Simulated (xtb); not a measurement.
# C2H6GeNP (SMILES C#[C][GeH]([NH2])[PH2]): GFN2-xTB

What is the vertical singlet–triplet gap of C2H6GeNP at GFN2-xTB? 

Program for the calculation: xtb 6.7.1.

18 further runs of the same task are left out: 18 set aside as unsound or not needed.

**1. The molecule**

The species is C2H6GeNP (11 atoms), meant as a singlet with charge 0. As SMILES, `C#[C][GeH]([NH2])[PH2]`. Geometry: a GFN2-xTB relaxation, a rough one for these elements and not checked as a minimum. This is one conformer, not always the lowest.

Bond lengths: C1–C2 1.203 Å, C2–Ge3 1.912 Å, Ge3–N4 1.823 Å, Ge3–P5 2.332 Å, C1–H6 1.053 Å, Ge3–H7 1.514 Å, N4–H8 1.011 Å, N4–H9 1.011 Å, P5–H10 1.386 Å, P5–H11 1.389 Å. Some angles: C1–C2–Ge3 174.2°, C2–Ge3–N4 105.6°, C2–Ge3–P5 111.6°, N4–Ge3–P5 114.2°, C2–C1–H6 177.4°, C2–Ge3–H7 108.0°, N4–Ge3–H7 104.6°, P5–Ge3–H7 112.4°, Ge3–N4–H8 116.1°, Ge3–N4–H9 115.6°.

**2. Energy and forces at GFN2-xTB**

Contents of start.xyz:

```xyz
11
start
C     -1.75216     1.36584     1.37261
C     -0.85429     0.65324     1.00802
Ge     0.59626    -0.35723     0.27919
N     -0.09209    -2.00453    -0.09029
P      1.54968     0.71348    -1.55997
H     -2.54006     1.96517     1.73291
H      1.59922    -0.60298     1.38660
H     -0.96248    -2.01779    -0.60425
H      0.54276    -2.65296    -0.53626
H      1.61406     1.93063    -0.90036
H      0.29910     1.00714    -2.08820
```

Command:

```bash
xtb --gfn 2 --grad -P 1 -- start.xyz > out.txt 2> xtb.err
```

Log:

```text
* xtb version 6.7.1
[...]
          :  # basis functions                  38          :
[...]
          :  # electrons                        28          :
[...]
          :  Hamiltonian                  GFN2-xTB          :
[...]
          :  net charge                          0          :
          :  unpaired electrons                  0          :
[...]
   *** convergence criteria satisfied after 12 iterations ***
[...]
         ::                     SUMMARY                     ::
         :::::::::::::::::::::::::::::::::::::::::::::::::::::
         :: total energy             -14.625247944048 Eh    ::
         :: gradient norm              0.000872149571 Eh/a0 ::
         :: HOMO-LUMO gap              4.434231227887 eV    ::
         ::.................................................::
         :: SCC energy               -14.839631126447 Eh    ::
         :: -> isotropic ES            0.009057884797 Eh    ::
         :: -> anisotropic ES          0.001355282390 Eh    ::
         :: -> anisotropic XC          0.012999227419 Eh    ::
         :: -> dispersion             -0.007510912330 Eh    ::
         :: repulsion energy           0.214383182400 Eh    ::
         :: add. restraining           0.000000000000 Eh    ::
         :: total charge               0.000000000000 e     ::
         :::::::::::::::::::::::::::::::::::::::::::::::::::::
[...]
        14        2.0000           -0.3756773             -10.2227 (HOMO)
        15                         -0.2127223              -5.7885 (LUMO)
[...]
     #   Z          covCN         q      C6AA      α(0)
     1   6 C        1.911    -0.081    33.313     9.321
     2   6 C        1.876    -0.070    33.047     9.285
     3  32 Ge       3.604     0.198   168.345    23.325
     4   7 N        2.553    -0.376    29.738     8.099
     5  15 P        2.893    -0.143   166.850    23.210
     6   1 H        0.928     0.079     1.986     2.204
     7   1 H        0.935    -0.025     3.538     2.941
     8   1 H        0.861     0.159     1.341     1.814
     9   1 H        0.861     0.157     1.351     1.821
    10   1 H        0.977     0.051     2.302     2.371
    11   1 H        0.977     0.052     2.294     2.367
[...]
     #   Z sym  total        # sym  WBO       # sym  WBO       # sym  WBO
 ---------------------------------------------------------------------------
     1   6 C    3.974 --     2 C    2.897     6 H    0.962
     2   6 C    3.953 --     1 C    2.897     3 Ge   0.884
     3  32 Ge   3.845 --     4 N    1.098     2 C    0.884     5 P    0.879
                             7 H    0.805
     4   7 N    3.180 --     3 Ge   1.098     9 H    0.950     8 H    0.948
     5  15 P    3.061 --    10 H    0.963    11 H    0.957     3 Ge   0.879
     6   1 H    0.990 --     1 C    0.962
     7   1 H    0.999 --     3 Ge   0.805
     8   1 H    0.975 --     4 N    0.948
     9   1 H    0.975 --     4 N    0.950
    10   1 H    0.997 --     5 P    0.963
    11   1 H    0.997 --     5 P    0.957
 ---------------------------------------------------------------------------
[...]
molecular dipole:
                 x           y           z       tot (Debye)
 q only:       -0.151       0.014      -0.191
   full:       -0.347       0.209      -0.396       1.440
molecular quadrupole (traceless):
[...]
          | TOTAL ENERGY              -14.625247944048 Eh   |
          | GRADIENT NORM               0.000872149571 Eh/α |
          | HOMO-LUMO GAP               4.434231227887 eV   |
           -------------------------------------------------
[...]
```

Standard error:

```text
normal termination of xtb
```

It took 0.044 s on 1 thread of Intel Xeon Platinum 8488C (Sapphire Rapids), shared host.

**3. The triplet at the same level**

Contents of .CHRG:

```
0
```

Contents of .UHF:

```
2
```

Contents of in.coord:

```
$coord angs
    -1.7521600     1.3658400     1.3726100  C
    -0.8542900     0.6532400     1.0080200  C
     0.5962600    -0.3572300     0.2791900  Ge
    -0.0920900    -2.0045300    -0.0902900  N
     1.5496800     0.7134800    -1.5599700  P
    -2.5400600     1.9651700     1.7329100  H
     1.5992200    -0.6029800     1.3866000  H
    -0.9624800    -2.0177900    -0.6042500  H
     0.5427600    -2.6529600    -0.5362600  H
     1.6140600     1.9306300    -0.9003600  H
     0.2991000     1.0071400    -2.0882000  H
$end
```

Command:

```bash
xtb in.coord --grad > in.out
```

Log, cut to the lines that bear on the results:

```text
* xtb version 6.7.1
[...]
          :  # basis functions                  38          :
[...]
          :  # electrons                        28          :
[...]
          :  Hamiltonian                  GFN2-xTB          :
[...]
          :  net charge                          0          :
          :  unpaired electrons                  2          :
[...]
   *** convergence criteria satisfied after 21 iterations ***
[...]
         ::                     SUMMARY                     ::
         :::::::::::::::::::::::::::::::::::::::::::::::::::::
         :: total energy             -14.454842408662 Eh    ::
         :: gradient norm              0.108826486979 Eh/a0 ::
         :: HOMO-LUMO gap              0.166071263538 eV    ::
         ::.................................................::
         :: SCC energy               -14.669225591061 Eh    ::
         :: -> isotropic ES            0.006828543168 Eh    ::
         :: -> anisotropic ES          0.001138547195 Eh    ::
         :: -> anisotropic XC          0.012138406809 Eh    ::
         :: -> dispersion             -0.007429836597 Eh    ::
         :: repulsion energy           0.214383182400 Eh    ::
         :: add. restraining           0.000000000000 Eh    ::
         :: total charge               0.000000000042 e     ::
         :::::::::::::::::::::::::::::::::::::::::::::::::::::
[...]
        15        0.9613           -0.2143906              -5.8339 (HOMO)
        16        0.0387           -0.2082876              -5.6678 (LUMO)
[...]
molecular dipole:
                 x           y           z       tot (Debye)
 q only:       -0.225      -0.435      -0.061
   full:       -0.278      -0.323      -0.386       1.462
molecular quadrupole (traceless):
[...]
          | TOTAL ENERGY              -14.454842408662 Eh   |
          | GRADIENT NORM               0.108826486979 Eh/α |
          | HOMO-LUMO GAP               0.166071263538 eV   |
           -------------------------------------------------
[...]
```

Standard error:

```text
normal termination of xtb
```

It took 0.044 s on 1 thread of Intel Xeon Platinum 8488C (Sapphire Rapids), shared host.

**4. Outcome**

At GFN2-xTB:

```
                                        quantity          value
                           singlet: total energy   -14.62525 Eh
                          singlet: dipole moment         1.44 D
                            singlet: HOMO energy      -10.22 eV
                            singlet: LUMO energy       -5.79 eV
                          singlet: HOMO–LUMO gap        4.43 eV
                      singlet: dispersion energy  -19.72 kJ/mol
               singlet: largest force on an atom     0.029 eV/Å
         singlet: mean polarisability (D4 model)     86.8 bohr³
                           triplet: total energy   -14.45484 Eh
                          triplet: dipole moment         1.46 D
            triplet: HOMO energy (partly filled)       -5.83 eV
                            triplet: LUMO energy       -5.67 eV
                      triplet: dispersion energy  -19.51 kJ/mol
               triplet: largest force on an atom     4.116 eV/Å
         triplet: mean polarisability (D4 model)     86.6 bohr³
vertical energy of the triplet above the singlet       4.637 eV
```

What this shows: The method runs without spin polarisation, so open shells lack the exchange term that lowers high spin: such gaps come out too high and can have the wrong sign. At this shape the triplet lies 4.64 eV (447 kJ/mol) above the singlet. Mulliken charges (singlet) run from -0.38 on N4 to +0.20 on Ge3.
